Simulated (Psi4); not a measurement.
# CAM-B3LYP/def2-TZVP run of FHOZn (SMILES [OH][Zn][F])

Aim: the energy change on altering one bond length of FHOZn at CAM-B3LYP/def2-TZVP, from 2 runs. 

The results are computed with Psi4 1.11.

### Step 1. The molecule

The species is FHOZn (4 atoms), typed as a singlet with charge 0. SMILES: `[OH][Zn][F]`. The shape is that of a PBE0-D4/def2-TZVP optimisation.

Bond lengths: O1–Zn2 1.759 Å, Zn2–F3 1.739 Å, O1–H4 0.959 Å. Angles: O1–Zn2–F3 176.0°, Zn2–O1–H4 115.0°.

### Step 2. Energy and forces at CAM-B3LYP/def2-TZVP

Contents of fhozn.json:

```json
{
  "schema_name": "qcschema_input",
  "schema_version": 1,
  "molecule": {
    "schema_name": "qcschema_molecule",
    "schema_version": 2,
    "symbols": ["O", "Zn", "F", "H"],
    "geometry": [-2.15882312, 0.54972133, -0.52156441, 0.77252004, -0.55935893, 0.58694893, 3.55684251, -1.77199619, 1.84116016, -2.06565963, 1.6676833, -1.9450951],
    "molecular_charge": 0,
    "molecular_multiplicity": 1,
    "fix_symmetry": "c1",
    "fix_com": true,
    "fix_orientation": true
  },
  "driver": "gradient",
  "model": {
    "method": "cam-b3lyp",
    "basis": "def2-TZVP"
  },
  "keywords": {
    "puream": true,
    "e_convergence": 1e-09,
    "d_convergence": 1e-08,
    "scf_type": "pk",
    "dft_radial_points": 99,
    "dft_spherical_points": 590
  }
}
```

On the command line:

```sh
$ psi4 --qcschema fhozn.json -n 1 --memory 1600MB
```

stdout:

```text
Psi4 1.11 release

gradient() will perform analytic gradient computation.

   => Loading Basis Set <=

    Name: DEF2-TZVP
    Role: ORBITAL
    Keyword: BASIS

         ---------------------------------------------------------
                                   SCF
                              RKS Reference
                        1 Threads,   1525 MiB Core
         ---------------------------------------------------------

  ==> Geometry <==

    Molecular point group: c1
    Full point group: C1

    Geometry (in Bohr), charge = 0, multiplicity = 1:

       Center              X                  Y                   Z               Mass
    ------------   -----------------  -----------------  -----------------  -----------------
         O           -2.158823120000     0.549721330000    -0.521564410000    15.994914619570
         ZN           0.772520040000    -0.559358930000     0.586948930000    63.929142010000
         F            3.556842510000    -1.771996190000     1.841160160000    18.998403162730
         H           -2.065659630000     1.667683300000    -1.945095100000     1.007825032230

  Running in c1 symmetry.

  Rotational constants: A =      5.92266  B =      0.11378  C =      0.11164 [cm^-1]
  Rotational constants: A = 177556.97949  B =   3411.08744  C =   3346.95698 [MHz]
  Nuclear repulsion =  177.670501132523498

  Charge       = 0
  Multiplicity = 1
  Electrons    = 48
  Nalpha       = 24
  Nbeta        = 24

  ==> Algorithm <==

  SCF Algorithm Type is PK.
  DIIS enabled.
  MOM disabled.
  Fractional occupation disabled.
  Guess Type is SAD.
  Energy threshold   = 1.00e-09
  Density threshold  = 1.00e-08
  Integral threshold = 1.00e-12

  ==> Primary Basis <==

  Basis Set: DEF2-TZVP
    Blend: DEF2-TZVP
    Number of shells: 42
    Number of basis functions: 116
    Number of Cartesian functions: 133
    Spherical Harmonics?: true
    Max angular momentum: 3

  ==> DFT Potential <==

[... 49 lines left out ...]
    Weights Tolerance      =       1.00E-15
[... 54 lines left out ...]
   @RKS iter SAD: -1951.83309898146877   -1.95183e+03   0.00000e+00
[... 1 line left out ...]
   @RKS iter   2: -1908.34126008088560    4.44929e+01   7.96634e-02 ADIIS/DIIS
[... 1 line left out ...]
   @RKS iter   4: -1955.22804946326778   -5.64869e-01   2.72134e-03 ADIIS/DIIS
[... 1 line left out ...]
   @RKS iter   6: -1955.26021618201185   -1.41170e-02   1.70033e-04 ADIIS/DIIS
[... 1 line left out ...]
   @RKS iter   8: -1955.26034699255979   -4.60877e-05   4.18996e-05 DIIS
[... 1 line left out ...]
   @RKS iter  10: -1955.26035235939730   -2.77633e-07   6.50898e-07 DIIS
[... 1 line left out ...]
   @RKS iter  12: -1955.26035236740358   -4.07681e-10   4.05295e-08 DIIS
[... 1 line left out ...]
  Energy and wave function converged.
[... 31 lines left out ...]
  @RKS Final Energy: -1955.26035236741768
[... 4 lines left out ...]
    One-Electron Energy =               -3080.4328674105163373
[... 1 line left out ...]
    DFT Exchange-Correlation Energy =     -70.0152128907044755
[... 1 line left out ...]
    VV10 Nonlocal Energy =                  0.0000000000000000
[... 15 lines left out ...]
 Dipole X            :        -36.0478587           35.8509392           -0.1969195
[... 1 line left out ...]
 Dipole Z            :        -28.6720025           28.0612990           -0.6107035
[... 24 lines left out ...]
  Nuclear repulsion =  177.670501132523498

  ==> Basis Set <==

  Basis Set: DEF2-TZVP
    Blend: DEF2-TZVP
    Number of shells: 42
    Number of basis functions: 116
    Number of Cartesian functions: 133
    Spherical Harmonics?: true
    Max angular momentum: 3

  ==> DirectJKGrad: Integral-Direct SCF Gradients <==

    Gradient:                    1
    J tasked:                  Yes
    K tasked:                  Yes
    wK tasked:                 Yes
    Omega:               3.300E-01
    Integrals threads:           1
    Schwarz Cutoff:          1E-12

  ==> DFT Potential <==

   => LibXC <=

    Version 7.1.2

   => Composite Functional: CAM-B3LYP <=

    CAM-B3LYP Hyb-GGA Exchange-Correlation Functional

    Deriv               =              1
    GGA                 =           TRUE
    Meta                =          FALSE

    Exchange Hybrid     =           TRUE
    MP2 Hybrid          =          FALSE

   => Exchange Functionals <=

    0.3500         Becke 88 [omega = 0.3300]
    0.4600   Short-range recipe for B88 functional - erf [omega = 0.3300]

   => Exact (HF) Exchange <=

    0.4600            HF,LR [omega = 0.3300]
    0.1900               HF

   => Correlation Functionals <=

    0.1900   Vosko, Wilk & Nusair (VWN5)
    0.8100   Lee, Yang & Parr

   => LibXC Density Thresholds  <==

    XC_HYB_GGA_XC_CAM_B3LYP:  1.00E-14

   => Molecular Quadrature <=

    Radial Scheme          =       TREUTLER
    Pruning Scheme         =           NONE
    Nuclear Scheme         =       TREUTLER

    Blocking Scheme        =         OCTREE
    BS radius alpha        =              1
    Pruning alpha          =              1
    Radial Points          =             99
    Spherical Points       =            590
    Total Points           =         224961
    Total Blocks           =           1676
    Max Points             =            256
    Max Functions          =            113
    Weights Tolerance      =       1.00E-15

  -Total Gradient:
     Atom            X                  Y                   Z
    ------   -----------------  -----------------  -----------------
       1       -0.002526978115     0.000976504039    -0.000981775676
       2        0.000372847770     0.000451499282    -0.000607712159
       3        0.001250049591    -0.000622376607     0.000661267860
       4        0.000900270670    -0.000805255414     0.000928134993

	total time  =         33 seconds =       0.55 minutes

    Psi4 run time: 0:01:05.80
```

The result, in JSON:

```text
{
 "driver": "gradient",
 "model": {
  "method": "cam-b3lyp",
  "basis": "def2-TZVP"
 },
 "success": true,
 "return_result": [-0.0025269781153891696, 0.0009765040392133578, -0.000981775675840596, 0.00037284777001423894, 0.00045149928207195104, -0.0006077121589698285, 0.0012500495907219744, -0.0006223766069480899, 0.000661267859981135, 0.0009002706695197564, -0.0008052554136132595, 0.0009281349927880989],
 "properties": {
  "calcinfo_nbasis": 116,
  "calcinfo_nmo": 116,
  "calcinfo_nalpha": 24,
  "calcinfo_nbeta": 24,
  "calcinfo_natom": 4,
  "nuclear_repulsion_energy": 177.6705011325235,
  "return_energy": -1955.2603523674177,
  "return_gradient": [-0.0025269781153891696, 0.0009765040392133578, -0.000981775675840596, 0.00037284777001423894, 0.00045149928207195104, -0.0006077121589698285, 0.0012500495907219744, -0.0006223766069480899, 0.000661267859981135, 0.0009002706695197564, -0.0008052554136132595, 0.0009281349927880989],
  "scf_one_electron_energy": -3080.4328674105163,
  "scf_two_electron_energy": 1017.5172268012798,
  "scf_xc_energy": -70.01521289070448,
  "scf_dipole_moment": [-0.1969195400587438, 0.4984469774743019, -0.6107035384374093],
  "scf_total_energy": -1955.2603523674177,
  "scf_total_gradient": [-0.0025269781153891696, 0.0009765040392133578, -0.000981775675840596, 0.00037284777001423894, 0.00045149928207195104, -0.0006077121589698285, 0.0012500495907219744, -0.0006223766069480899, 0.000661267859981135, 0.0009002706695197564, -0.0008052554136132595, 0.0009281349927880989],
  "scf_iterations": 13
 }
}
```

Wall time 68 s (1 thread of Intel Xeon Platinum 8259CL at 2.50GHz (Skylake/Cascade Lake), shared host); peak memory 0.87 GiB.

### Step 3. The distorted shape

Contents of input.in:

```
memory 1600 MB

molecule {
  O     -3.55099003     1.15604374    -1.14867380
  Zn    -0.61964687     0.04696347    -0.04016046
  F      3.55684251    -1.77199619     1.84116016
  H     -3.45782653     2.27400571    -2.57220449
  units au
  symmetry c1
}

set {
  basis                def2-TZVP
  puream               true
  e_convergence        1e-09
  d_convergence        1e-08
  scf_type             pk
  dft_radial_points    99
  dft_spherical_points 590
}

e, wfn = gradient("cam-b3lyp", return_wfn=True)
oeprop(wfn, "MAYER_INDICES", "QUADRUPOLE", "WIBERG_LOWDIN_INDICES")
```

On the command line:

```sh
$ psi4 -i input.in -o input.out -n 1
```

input.out:

```text
Psi4 1.11 release

gradient() will perform analytic gradient computation.

   => Loading Basis Set <=

    Name: DEF2-TZVP
    Role: ORBITAL
    Keyword: BASIS

         ---------------------------------------------------------
                                   SCF
                              RKS Reference
                        1 Threads,   1525 MiB Core
         ---------------------------------------------------------

  ==> Geometry <==

    Molecular point group: c1
    Full point group: C1

    Geometry (in Bohr), charge = 0, multiplicity = 1:

       Center              X                  Y                   Z               Mass
    ------------   -----------------  -----------------  -----------------  -----------------
         O           -3.227546228228     1.254914096460    -1.263217732769    15.994914619570
         ZN          -0.296203068228     0.145833826460    -0.154704392769    63.929142010000
         F            3.880286311772    -1.673125833540     1.726616227231    18.998403162730
         H           -3.134382728228     2.372876066460    -2.686748422769     1.007825032230

  Running in c1 symmetry.

  Rotational constants: A =     23.50592  B =      0.09377  C =      0.09340 [cm^-1]
  Rotational constants: A = 704689.66951  B =   2811.15076  C =   2799.98107 [MHz]
  Nuclear repulsion =  147.901303740690793

  Charge       = 0
  Multiplicity = 1
  Electrons    = 48
  Nalpha       = 24
  Nbeta        = 24

  ==> Algorithm <==

  SCF Algorithm Type is PK.
  DIIS enabled.
  MOM disabled.
  Fractional occupation disabled.
  Guess Type is SAD.
  Energy threshold   = 1.00e-09
  Density threshold  = 1.00e-08
  Integral threshold = 1.00e-12

  ==> Primary Basis <==

  Basis Set: DEF2-TZVP
    Blend: DEF2-TZVP
    Number of shells: 42
    Number of basis functions: 116
    Number of Cartesian functions: 133
    Spherical Harmonics?: true
    Max angular momentum: 3

  ==> DFT Potential <==

[... 102 lines left out ...]
                        Total Energy        Delta E     RMS |[F,P]|
[... 2 lines left out ...]
   @RKS iter   1: -1952.73921628420112   -1.38454e+00   3.49131e-02 DIIS/ADIIS
[... 1 line left out ...]
   @RKS iter   3: -1954.57532048683879   -4.60794e+01   1.86066e-02 DIIS/ADIIS
[... 1 line left out ...]
   @RKS iter   5: -1955.14318923113819   -6.94712e-02   1.99651e-03 DIIS/ADIIS
[... 1 line left out ...]
   @RKS iter   7: -1955.15500801115240   -2.51465e-04   3.55063e-04 DIIS/ADIIS
[... 1 line left out ...]
   @RKS iter   9: -1955.15557093412986   -1.00593e-05   9.87850e-06 DIIS
[... 1 line left out ...]
   @RKS iter  11: -1955.15557239823193   -4.36344e-08   2.91939e-07 DIIS
[... 1 line left out ...]
   @RKS iter  13: -1955.15557240107228   -4.64070e-10   3.34295e-08 DIIS
[... 1 line left out ...]
   @RKS iter  15: -1955.15557240115891   -1.13687e-12   2.24710e-09 DIIS
[... 26 lines left out ...]
    Final Occupation by Irrep:
[... 9 lines left out ...]
    Nuclear Repulsion Energy =            147.9013037406907927
[... 1 line left out ...]
    Two-Electron Energy =                 986.8049052964811381
[... 1 line left out ...]
    Empirical Dispersion Energy =           0.0000000000000000
[... 1 line left out ...]
    Total Energy =                      -1955.1555724011589064
[... 15 lines left out ...]
 Dipole Y            :         -0.7200436            1.7290711            1.0090276
[... 98 lines left out ...]
    Weights Tolerance      =       1.00E-15
[... 14 lines left out ...]
 Multipole Moments:

 ------------------------------------------------------------------------------------
     Multipole            Electronic (a.u.)      Nuclear  (a.u.)        Total (a.u.)
 ------------------------------------------------------------------------------------

 L = 1.  Multiply by 2.5417464519 to convert [e a0] to [Debye]
 Dipole X            :          1.5413426           -2.9182678           -1.3769252
 Dipole Y            :         -0.7200436            1.7290711            1.0090276
 Dipole Z            :          0.7560564           -1.8940760           -1.1380196
 Magnitude           :                                                    2.0516209

 L = 2.  Multiply by 1.3450342976 to convert [e a0^2] to [Debye ang]
 Quadrupole XX       :       -260.6066633          231.3024768          -29.3041865
 Quadrupole XY       :        103.2828168          -99.5656061            3.7172108
 Quadrupole XZ       :       -106.2243292          102.7106522           -3.5136770
[... 5 lines of this table left out ...]
 Traceless ZZ        :         64.3538398          -60.0990860            4.2547538

 ------------------------------------------------------------------------------------

  Mayer Bond Indices:

  Irrep: 1 Size: 4 x 4

                 1                   2                   3                   4

    1     0.00000000000000     1.08178517788177     0.03286443204255     0.88482027221184
    2     1.08178517788177     0.00000000000000     0.67806450505078     0.01480648581136
    3     0.03286443204255     0.67806450505078     0.00000000000000     0.00091298325307
    4     0.88482027221184     0.01480648581136     0.00091298325307     0.00000000000000

  Atomic Valences:

 #  #
 Irrep: 1
      1:    1.999469882136161
      2:    1.774656168743912
      3:    0.711841920346401
      4:    0.900539741276275

  Wiberg Bond Indices using Orthogonal Lowdin Orbitals:

  Irrep: 1 Size: 4 x 4

                 1                   2                   3                   4

    1     0.00000000000000     1.41517352860621     0.03610855648373     1.06303439164905
    2     1.41517352860621     0.00000000000000     0.78717110116599     0.08754858336983
    3     0.03610855648373     0.78717110116599     0.00000000000000     0.00380048769645
    4     1.06303439164905     0.08754858336983     0.00380048769645     0.00000000000000

  Atomic Valences:

 #  #
 Irrep: 1
      1:    2.514316476738985
      2:    2.289893213142026
      3:    0.827080145346159
      4:    1.154383462715324

    Psi4 run time: 0:00:41.92
```

Wall time 43 s (1 thread of Intel Xeon Platinum 8259CL at 2.50GHz (Skylake/Cascade Lake), shared host); peak memory 0.87 GiB.

### Step 4. Summary of results

Level: CAM-B3LYP/def2-TZVP.

| quantity | value |
| --- | --- |
| first shape: total energy | -1955.26035 Eh |
| first shape: dipole moment | 2.07 D |
| first shape: HOMO energy | -10.36 eV |
| first shape: LUMO energy | -0.63 eV |
| first shape: HOMO–LUMO gap | 9.73 eV |
| first shape: largest force on an atom | 0.148 eV/Å |
| distorted shape: total energy | -1955.15557 Eh |
| distorted shape: dipole moment | 5.21 D |
| distorted shape: HOMO energy | -9.78 eV |
| distorted shape: LUMO energy | -2.95 eV |
| distorted shape: HOMO–LUMO gap | 6.83 eV |
| distorted shape: largest force on an atom | 3.441 eV/Å |
| energy change with the Zn2–F3 bond stretched from 1.739 to 2.608 Å | 2.851 eV |

What this shows: One bond (distorted shape) is far stretched, which a spin-restricted single reference describes badly; a broken-symmetry solution may lie lower. With the Zn2–F3 bond stretched from 1.739 to 2.608 Å the energy rises by 2.85 eV (66 kcal/mol). The first shape isn't relaxed at this level, so the change isn't measured from a minimum. A restricted reference can't describe the breaking bond well at this length.
